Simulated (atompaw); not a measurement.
**Pseudopotential generation for nobelium: PAW (atompaw), PBE**

Do these settings give a usable potential? It is generated, then checked for scattering, ghosts and hardness.

Program: atompaw 4.2.0.5. Reference atom: PBE, scalar-relativistic, spherical and spin-unpolarised. All values are calculated.

### Step 1. The atom and the settings

The settings as typed:

```json
{"element": "nobelium (No, Z = 102)", "type": "PAW", "frozen core": "[Xe] 4f14", "valence charge": "34", "reference configuration": "5d10 5f14 6s2 6p6 6d0 7s1 7p1", "partial waves": "6s (bound): rc 2.05 bohr; 7s (bound): rc 2.80 bohr; 6p (bound): rc 2.70 bohr; 7p (bound): rc 2.80 bohr; 5d (bound): rc 1.05 bohr; 6d (bound, empty): rc 1.15 bohr; 5f (bound): rc 1.70 bohr; 5f channel at 1 Ry: rc 1.70 bohr", "local potential": "troulliermartins scheme with l = 4 at 0 Ry, radius 2.45 bohr", "core correction": "smooth core density matched at 1.55 bohr", "augmentation charge": "besselshape compensation charge, radius 2.40 bohr; PAW radius 2.80 bohr; waves and projectors: custom polynom2 7 10 vanderbiltortho"}
```

### Step 2. Generation

No.input

```
No 102
GGA-PBE scalarrelativistic loggrid 2001 logderivrange -13 5 451
7 7 6 5 0 0
7 0 1
7 1 1
6 2 0
0 0 0
c
c
c
c
c
v
v
c
c
c
c
v
v
c
c
v
v
c
v
3
2.80 2.40 2.45 1.55
n
n
n
y
1
n
custom polynom2 7 10 vanderbiltortho besselshape
4 0 troulliermartins
2.05
2.80
2.70
2.80
1.05
1.15
1.70
1.70
PWSCFOUT
UPFDX 0.0125d0 UPFXMIN -7.d0 UPFZMESH 102.d0
END
```

Run with:

```
$ atompaw < No.input > No.log
```

The output, the file No (summary file):

```text
 Completed calculations for No (AE)

 Exchange-correlation type: GGA, Perdew-Burke-Ernzerhof

 Radial integration grid is logarithmic 
 r0 =   6.8484924E-05 h =   6.9854622E-03   n =      2001 rmax =   8.0000000E+01

 Scalar relativistic calculation

 AEatom converged in  47 iterations
   nz     = 102.00
   delta  =       1.345498741777E-15

 All Electron Orbital energies:         
  n  l      occupancy      energy
  1  0      2.0000000E+00 -1.1059882E+04
  2  0      2.0000000E+00 -2.1547525E+03
  3  0      2.0000000E+00 -5.6107919E+02
  4  0      2.0000000E+00 -1.5104654E+02
  5  0      2.0000000E+00 -3.4977514E+01
  6  0      2.0000000E+00 -4.8600513E+00
  7  0      1.0000000E+00 -3.9550182E-01
  2  1      6.0000000E+00 -1.7092303E+03
  3  1      6.0000000E+00 -4.4042688E+02
  4  1      6.0000000E+00 -1.1189252E+02
  5  1      6.0000000E+00 -2.2372716E+01
  6  1      6.0000000E+00 -2.0358892E+00
  7  1      1.0000000E+00 -1.2074388E-01
  3  2      1.0000000E+01 -3.5344184E+02
  4  2      1.0000000E+01 -7.8737175E+01
  5  2      1.0000000E+01 -1.0919868E+01
  6  2      0.0000000E+00 -1.1305305E-01
  4  3      1.4000000E+01 -4.5640614E+01
  5  3      1.4000000E+01 -5.7764775E-01

 Total energy
   Total                    :   -73184.76210807064490

 ---
 Completed calculations for No (SC)

 Exchange-correlation type: GGA, Perdew-Burke-Ernzerhof

 Radial integration grid is logarithmic 
 r0 =   6.8484924E-05 h =   6.9854622E-03   n =      2001 rmax =   8.0000000E+01

 Scalar relativistic calculation

 SCatom converged in   4 iterations
   nz     = 102.00
   delta  =       7.190114357323E-14

 Valence Electron Orbital energies:         
  n  l      occupancy      energy
   6  0      2.0000000E+00 -4.8600513E+00
   7  0      1.0000000E+00 -3.9550182E-01
   6  1      6.0000000E+00 -2.0358892E+00
   7  1      1.0000000E+00 -1.2074387E-01
   5  2      1.0000000E+01 -1.0919868E+01
   6  2      0.0000000E+00 -1.1305304E-01
   5  3      1.4000000E+01 -5.7764775E-01

 Total energy
   Total                    :   -73184.76210799982073
   Valence                  :    -2099.55447365632699

 PAW parameters: 
       lmax =            3
         rc =    2.8178291629917136     
        irc =         1522
   rc_shape =    2.4164090684617201     
    rc_vloc =    2.4504064280102940     
    rc_core =    1.5561001609409193     
   Vloc: Norm-conserving Troullier-Martins with l= 4;e=   0.0000E+00
   Projector type: improved polynomial pseudization + Vanderbilt ortho.
   Bessel compensation charge shape zeroed at   2.4164E+00

 Number of basis functions     8
 No.   n  nodes  l      Energy         Cp coeff         Occ
  1    6    5    0   -0.4860051E+01  0.6631327E+00  0.2000000E+01
  2    7    6    0   -0.3955018E+00  0.2792558E+01  0.1000000E+01
  3    6    4    1   -0.2035889E+01  0.4948050E+01  0.6000000E+01
  4    7    5    1   -0.1207439E+00 -0.2595841E+02  0.1000000E+01
  5    5    2    2   -0.1091987E+02 -0.3549073E+00  0.1000000E+02
  6    6    3    2   -0.1130530E+00  0.1492887E+02  0.0000000E+00
  7    5    1    3   -0.5776477E+00  0.5529270E+01  0.1400000E+02
  8  999    2    3    0.1000000E+01 -0.2167266E+03  0.0000000E+00

 Eigenvalues of overlap operator (in the basis of projectors):
    1        2.57432429E-01
    2        3.27368098E+00
    3        5.34432564E+00
    4        5.67472814E+00
    5        6.63294692E+01
    6        8.76592021E+04
    7        9.94167926E+04
    8        1.89610530E+05

 Orbital leakage outside PAW augmentation regions
   orb  is_core?  %out_of_sphere
   1 0    T           0.00
   2 0    T           0.00
   3 0    T          -0.00
   4 0    T          -0.00
   5 0    T           0.00
   6 0    F           0.14
   7 0    F          71.56
   2 1    T           0.00
   3 1    T           0.00
   4 1    T           0.00
   5 1    T           0.00
   6 1    F           2.69
   7 1    F          95.69
   3 2    T           0.00
   4 2    T           0.00
   5 2    F           0.00
   6 2    F          60.66
   4 3    T           0.00
   5 3    F           1.08

 Summary of PAW energies
   Total valence energy     :  -2099.55445180772085
   Smooth energy            :     60.76407910554538
   One center               :  -2160.31853091326639
   Smooth kinetic           :     84.52225245267398
   Vloc energy              :    -19.32848276305599
   Smooth exch-corr         :    -12.73904185071960
   One-center xc            :  -1131.64267752397086
```

Wall time 18 s (1 thread, shared host).

Partial waves on a coarse radial grid (AE all-electron, PS pseudo):

```
r (bohr)    6d AE    6d PS    5f AE   5f PS
   0.108  -0.0589  -0.0006  -0.3178  0.0001
   0.215   0.1283  -0.0022  -0.5505  0.0019
   0.323   0.0444   0.0013  -0.1676  0.0087
   0.431  -0.1173   0.0136   0.3643  0.0237
   0.538  -0.1977   0.0267   0.7612  0.0489
   0.646  -0.1846   0.0376   0.9796  0.0865
   0.754  -0.1120   0.0622   1.0550  0.1382
   0.862  -0.0145   0.1073   1.0418  0.2050
   0.969   0.0850   0.1443   0.9822  0.2820
   1.077   0.1775   0.1831   0.9009  0.3599
   1.185   0.2574   0.2574   0.8134  0.4252
   1.292   0.3234   0.3234   0.7284  0.4723
   1.400   0.3774   0.3774   0.6483  0.5067
   1.508   0.4201   0.4201   0.5754  0.5252
   1.615   0.4529   0.4529   0.5107  0.5061
   1.723   0.4780   0.4780   0.4527  0.4527
   1.831   0.4963   0.4963   0.4014  0.4014
   1.938   0.5091   0.5091   0.3567  0.3567
   2.046   0.5175   0.5175   0.3169  0.3169
   2.154   0.5223   0.5223   0.2820  0.2820
   2.262   0.5242   0.5242   0.2513  0.2513
   2.369   0.5238   0.5238   0.2244  0.2244
   2.477   0.5214   0.5214   0.2006  0.2006
   2.585   0.5176   0.5176   0.1795  0.1795
   2.692   0.5126   0.5126   0.1611  0.1611
   2.800   0.5066   0.5066   0.1446  0.1446
```

### Step 3. Scattering by logarithmic derivatives

Taken from the files of the generation run. The phase is arctan(r·u′/u) with u = r·R, unwrapped, with energies in Ry. A pole is an energy at which the radial function vanishes at the test radius. The pseudo phase is shifted by a multiple of π to meet the all-electron one at the reference energy. Levels narrower than the energy grid can be missing from the poles. The last column is the largest difference on the grid between −1 and +1 Ry.

| channel | radius (bohr) | reference (Ry) | poles AE | poles PS | window around the reference with phases within 0.05 rad (Ry) | largest difference near zero (rad) |
| --- | --- | --- | --- | --- | --- | --- |
| s | 2.82 | -0.40 | -4.83, 2.16 | -4.83, 1.67 | below 1.6 | 0.028 |
| p | 2.82 | -0.12 | -1.85, 4.36 | -1.85, 3.48 | below 1.0 | 0.035 |
| d | 2.82 | -0.11 | -10.90, 0.99 | -10.90, 0.99 | the whole range | 0.000 |
| f | 2.82 | -0.58 | -0.53, 4.22 | -0.53, 4.43 | the whole range | 0.000 |

Phases (rad) along the scan:

| E (Ry) | p AE | p PS | s AE | s PS |
| --- | --- | --- | --- | --- |
| -13.00 | 1.469 | 1.468 | 1.468 | 1.468 |
| -12.04 | 1.465 | 1.464 | 1.464 | 1.463 |
| -11.08 | 1.460 | 1.459 | 1.459 | 1.458 |
| -10.12 | 1.455 | 1.454 | 1.453 | 1.452 |
| -9.16 | 1.448 | 1.447 | 1.446 | 1.445 |
| -8.20 | 1.440 | 1.439 | 1.437 | 1.437 |
| -7.24 | 1.431 | 1.429 | 1.427 | 1.426 |
| -6.28 | 1.418 | 1.417 | 1.412 | 1.411 |
| -5.32 | 1.402 | 1.400 | 1.383 | 1.382 |
| -4.36 | 1.377 | 1.375 | -1.746 | -1.748 |
| -3.40 | 1.331 | 1.329 | -1.790 | -1.792 |
| -2.44 | 1.093 | 1.090 | -1.851 | -1.854 |
| -1.48 | -1.717 | -1.718 | -1.988 | -1.992 |
| -0.52 | -1.873 | -1.873 | -2.628 | -2.629 |
| 0.44 | -2.176 | -2.179 | -4.309 | -4.329 |
| 1.40 | -3.696 | -3.789 | -4.621 | -4.662 |
| 2.36 | -4.460 | -4.516 | -4.730 | -4.854 |
| 3.32 | -4.628 | -4.691 | -4.807 | -6.881 |
| 4.28 | -4.707 | -4.830 | -4.903 | -7.744 |

### Step 4. Cutoff and ghost test in a Bessel basis

A separate test, outside the generator: the pseudo-atom's Hamiltonian at the reference potential is diagonalised in spherical Bessel functions j_l(qr) that vanish at 20 bohr, with q² up to the cutoff.

Even at 400 Ry an occupied level stays 774 mRy from its reference, so no cutoffs are read. The ghost test is not conclusive.

### Step 5. What came out

```
                                                quantity                                                      value
                                                 cutoffs                                             not determined
                                            bound ghosts                                             not determined
largest phase difference near zero energy, channels read                                                  0.035 rad
         lowest eigenvalue of the overlap (Bessel basis)                                                  0.340 (s)
        share of valence orbitals outside the PAW sphere  6s 0 %, 7s 72 %, 6p 3 %, 7p 96 %, 5d 0 %, 6d 61 %, 5f 1 %
                                                UPF file                                                    written
```

What this shows: Even at 400 Ry an occupied level stays 774 mRy from its reference, so no cutoffs are read. Ghosts could not be judged. Of the channels read, p scatters worst near zero energy, by up to 0.03 rad. In the s channel the atom's pole at 2.16 Ry sits lower, at 1.67 Ry, in the pseudo curve.
